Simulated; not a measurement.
This session for vertical spin-state energies of ClH7N2Si2, SMILES N[SiH](Cl)N[SiH3] with the program through its Python package holds a mistake.

The cells in order, each with its output:

In [1]:
```python
import warnings

import dft as az
```

In [2]:
```python
GEOMETRY = """
N    -1.85550   -0.42880    0.96270
Si   -0.22580   -0.36130    0.81620
Cl    0.48740    0.59930    2.43170
N    -0.08610    0.55760   -0.59040
Si    1.35020    0.34180   -1.33890
H    -2.20000    0.60520    0.96100
H    -2.11150   -0.74280    1.87550
H     0.29830   -1.72770    0.68850
H    -0.87340    0.19780   -1.16050
H     2.43130    0.81190   -0.39920
H     1.50960   -1.07310   -1.67080
H    -1.55550   -0.42880    0.96270
"""
```

In [3]:
```python
warnings.simplefilter("ignore", az.DeckWarning)
```

In [4]:
```python
mol = az.Crystal.molecule()
for line in GEOMETRY.strip().splitlines():
    symbol, *xyz = line.split()
    mol = mol.atom(symbol, [float(v) for v in xyz])
```

In [5]:
```python
setup = mol.calculation().basis(gaussian="6-31G*").functional("b3lyp")
found = {}
for unpaired in [0, 2]:
    data = setup.spin("collinear", total=unpaired).run(threads=1, pin="off").report
    s = unpaired / 2
    found[unpaired] = data["free_energy_ev"]
    print(f"2S+1 = {unpaired + 1}: E = {found[unpaired]:.5f} eV, <S^2> = {abs(data['mean_field']['state']['spin_squared']):.3f} (pure state {s * (s + 1):.2f})")
lowest = min(found, key=found.get)
for unpaired, e in found.items():
    print(f"multiplicity {unpaired + 1}: {23.060548 * (e - found[lowest]):.1f} kcal/mol above the lowest")
```
```text
2S+1 = 1: E = -31265.39023 eV, <S^2> = 0.000 (pure state 0.00)
2S+1 = 3: E = -31264.38632 eV, <S^2> = 2.002 (pure state 2.00)
multiplicity 1: 0.0 kcal/mol above the lowest
multiplicity 3: 23.2 kcal/mol above the lowest
```

The session ran to its end, but the result can't be trusted. Why?

The fault: two atoms almost overlap. The correction:

```diff
--- before
+++ after
@@
 H     1.50960   -1.07310   -1.67080
-H    -1.55550   -0.42880    0.96270
+H     1.35260    1.16490   -2.54170
 """
```

The cells in order, each with its output:

(earlier cells as before)

In [2]:
```python
GEOMETRY = """
N    -1.85550   -0.42880    0.96270
Si   -0.22580   -0.36130    0.81620
Cl    0.48740    0.59930    2.43170
N    -0.08610    0.55760   -0.59040
Si    1.35020    0.34180   -1.33890
H    -2.20000    0.60520    0.96100
H    -2.11150   -0.74280    1.87550
H     0.29830   -1.72770    0.68850
H    -0.87340    0.19780   -1.16050
H     2.43130    0.81190   -0.39920
H     1.50960   -1.07310   -1.67080
H     1.35260    1.16490   -2.54170
"""
```

In [3]:
```python
warnings.simplefilter("ignore", az.DeckWarning)
```

In [4]:
```python
mol = az.Crystal.molecule()
for line in GEOMETRY.strip().splitlines():
    symbol, *xyz = line.split()
    mol = mol.atom(symbol, [float(v) for v in xyz])
```

In [5]:
```python
setup = mol.calculation().basis(gaussian="6-31G*").functional("b3lyp")
found = {}
for unpaired in [0, 2]:
    data = setup.spin("collinear", total=unpaired).run(threads=1, pin="off").report
    s = unpaired / 2
    found[unpaired] = data["free_energy_ev"]
    print(f"2S+1 = {unpaired + 1}: E = {found[unpaired]:.5f} eV, <S^2> = {abs(data['mean_field']['state']['spin_squared']):.3f} (pure state {s * (s + 1):.2f})")
lowest = min(found, key=found.get)
for unpaired, e in found.items():
    print(f"multiplicity {unpaired + 1}: {23.060548 * (e - found[lowest]):.1f} kcal/mol above the lowest")
```
```text
2S+1 = 1: E = -31374.04872 eV, <S^2> = 0.000 (pure state 0.00)
2S+1 = 3: E = -31367.39991 eV, <S^2> = 2.006 (pure state 2.00)
multiplicity 1: 0.0 kcal/mol above the lowest
multiplicity 3: 153.3 kcal/mol above the lowest
```

Total energies depend on the basis set; only differences at equal settings carry meaning. The geometry is a force-field or estimated start, not a minimum of this method, and the basis set is short of its limit. All parts are taken at fixed geometry, without zero-point energy. b3lyp holds the VWN-RPA fit, as in Gaussian; the form of ORCA and Turbomole is b3lyp5. Hardware and time: 29 s on 1 thread of Arm Neoverse V2, on a shared host, peak memory 0.39 GiB.
